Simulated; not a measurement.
# CF2I: atomisation energy from a Python script

Aim: an atomisation energy, for CF2I, run from a script.

Program: the Python package of the program. Level of theory: PBE0/def2-TZVP. These are calculated values, not measurements.

### Step 1. The system

Bond lengths: F1–C2 1.389 Å, C2–F3 1.354 Å, C2–I4 1.992 Å. Angles: F1–C2–F3 119.1°, F1–C2–I4 120.4°, F3–C2–I4 120.5°.

The script holds or builds the structure itself.

### Step 2. Script

run_tae.py reads:

```python
# -*- coding: utf-8 -*-
"""Energy to split CF2I into its atoms."""

from collections import Counter
from dataclasses import dataclass

import dft as az


@dataclass(frozen=True)
class RunConfig:
    basis: str = "def2-TZVP"
    xc: str = "pbe0"


cfg = RunConfig()


def single_point(molecule, charge=0, unpaired=0):
    calc = (
        molecule.calculation()
        .basis(gaussian=cfg.basis)
        .functional(cfg.xc)
    )
    if charge:
        calc = calc.charge(charge)
    if unpaired:
        calc = calc.spin("collinear", total=unpaired)
    return calc.run(threads=1).report["free_energy_ev"]

geometry_ang = [
    ("F", (1.2418, 0.1701, 0.7711)),
    ("C", (0.0737, -0.1252, 0.0797)),
    ("F", (-0.3814, -1.4008, 0.0698)),
    ("I", (-0.8786, 1.2956, -0.941)),
]
mol = az.Crystal.molecule()
for symbol, xyz in geometry_ang:
    mol = mol.atom(symbol, xyz)

# unpaired electrons of the ground-state atoms
unpaired = {"F": 1, "C": 2, "I": 1}
counts = Counter(site.symbol for site in mol.cartesian_sites)
atom_energy = {s: single_point(az.Crystal.molecule().atom(s, (0, 0, 0)), 0, unpaired[s]) for s in counts}
whole = single_point(mol, 0, 1)
for s, e in atom_energy.items():
    print(f"{s:2s} x{counts[s]}  {e:14.5f} eV")
print(f"CF2I: {whole:.5f} eV")
split = sum(counts[s] * e for s, e in atom_energy.items()) - whole
print(f"atomisation energy (no zero-point term): {split:.3f} eV, {split / sum(counts.values()):.3f} eV an atom")
```

### Step 3. The calls as engine input

The engine receives this input (first run):

```yaml
crystal:
  periodic: [false, false, false]
  atoms:
    - { symbol: F, position_ang: [0.0, 0.0, 0.0] }
basis:
  gaussian:
    orbitals: def2-TZVP
hamiltonian:
  xc: pbe0
magnetization:
  spin_polarized: true
  initial_magnetization: 1.0
```

### Step 4. The run

Launch:

```bash
$ python run_tae.py
```

What it wrote:

```text
F  x2     -2712.32684 eV
C  x1     -1028.73662 eV
I  x1     -8100.64253 eV
CF2I: -14565.97028 eV
atomisation energy (no zero-point term): 11.937 eV, 2.984 eV an atom
```

Wall time 8 s (1 thread of Arm Neoverse V2, shared host); peak memory 0.39 GiB.

### Step 5. What changed from run to run

The engine's inputs for the other runs:

Run 2, against run 1:

```diff
@@ -4 +4 @@
-    - { symbol: F, position_ang: [0.0, 0.0, 0.0] }
+    - { symbol: C, position_ang: [0.0, 0.0, 0.0] }
@@ -12 +12 @@
-  initial_magnetization: 1.0
+  initial_magnetization: 2.0
```

Run 3, against run 1:

```diff
@@ -4 +4 @@
-    - { symbol: F, position_ang: [0.0, 0.0, 0.0] }
+    - { symbol: I, position_ang: [0.0, 0.0, 0.0] }
```

Run 4, against run 1:

```diff
@@ -4 +4,4 @@
-    - { symbol: F, position_ang: [0.0, 0.0, 0.0] }
+    - { symbol: F, position_ang: [1.2418, 0.1701, 0.7711] }
+    - { symbol: C, position_ang: [0.0737, -0.1252, 0.0797] }
+    - { symbol: F, position_ang: [-0.3814, -1.4008, 0.0698] }
+    - { symbol: I, position_ang: [-0.8786, 1.2956, -0.941] }
```

### Step 6. The runs side by side

From the records of these 4 runs:

| run | system | unpaired or total moment | energy (eV) | <S²> | SCF cycles | CPU time (s) |
| --- | --- | --- | --- | --- | --- | --- |
| 1 | F | 1 | -2712.3268 | 0.75 | 13 | 0.17 |
| 2 | C | 2 | -1028.7366 | 2.00 | 11 | 0.14 |
| 3 | I | 1 | -8100.6425 | 0.75 | 13 | 0.59 |
| 4 | CF2I | 1 | -14565.9703 | 0.76 | 20 | 6.7 |

Totals carry meaning only in balanced differences at one level of theory.

### Step 7. Results

```
                         quantity      value
atomisation energy, no zero point  11.937 eV
                    runs compared          4
```

**Reading.** Zero-point motion and spin-orbit terms of the atoms are left out, and both would lower it. 11.937 eV from the electronic energies, without the zero-point term. Caveats:
- The geometry is a force-field or estimated start, not a minimum of this method, and the basis set is short of its limit. All parts are taken at fixed geometry, without zero-point energy.
- def2 sets replace the cores of elements past krypton by effective core potentials.
- The spin-orbit lowering of heavy atoms is left out.
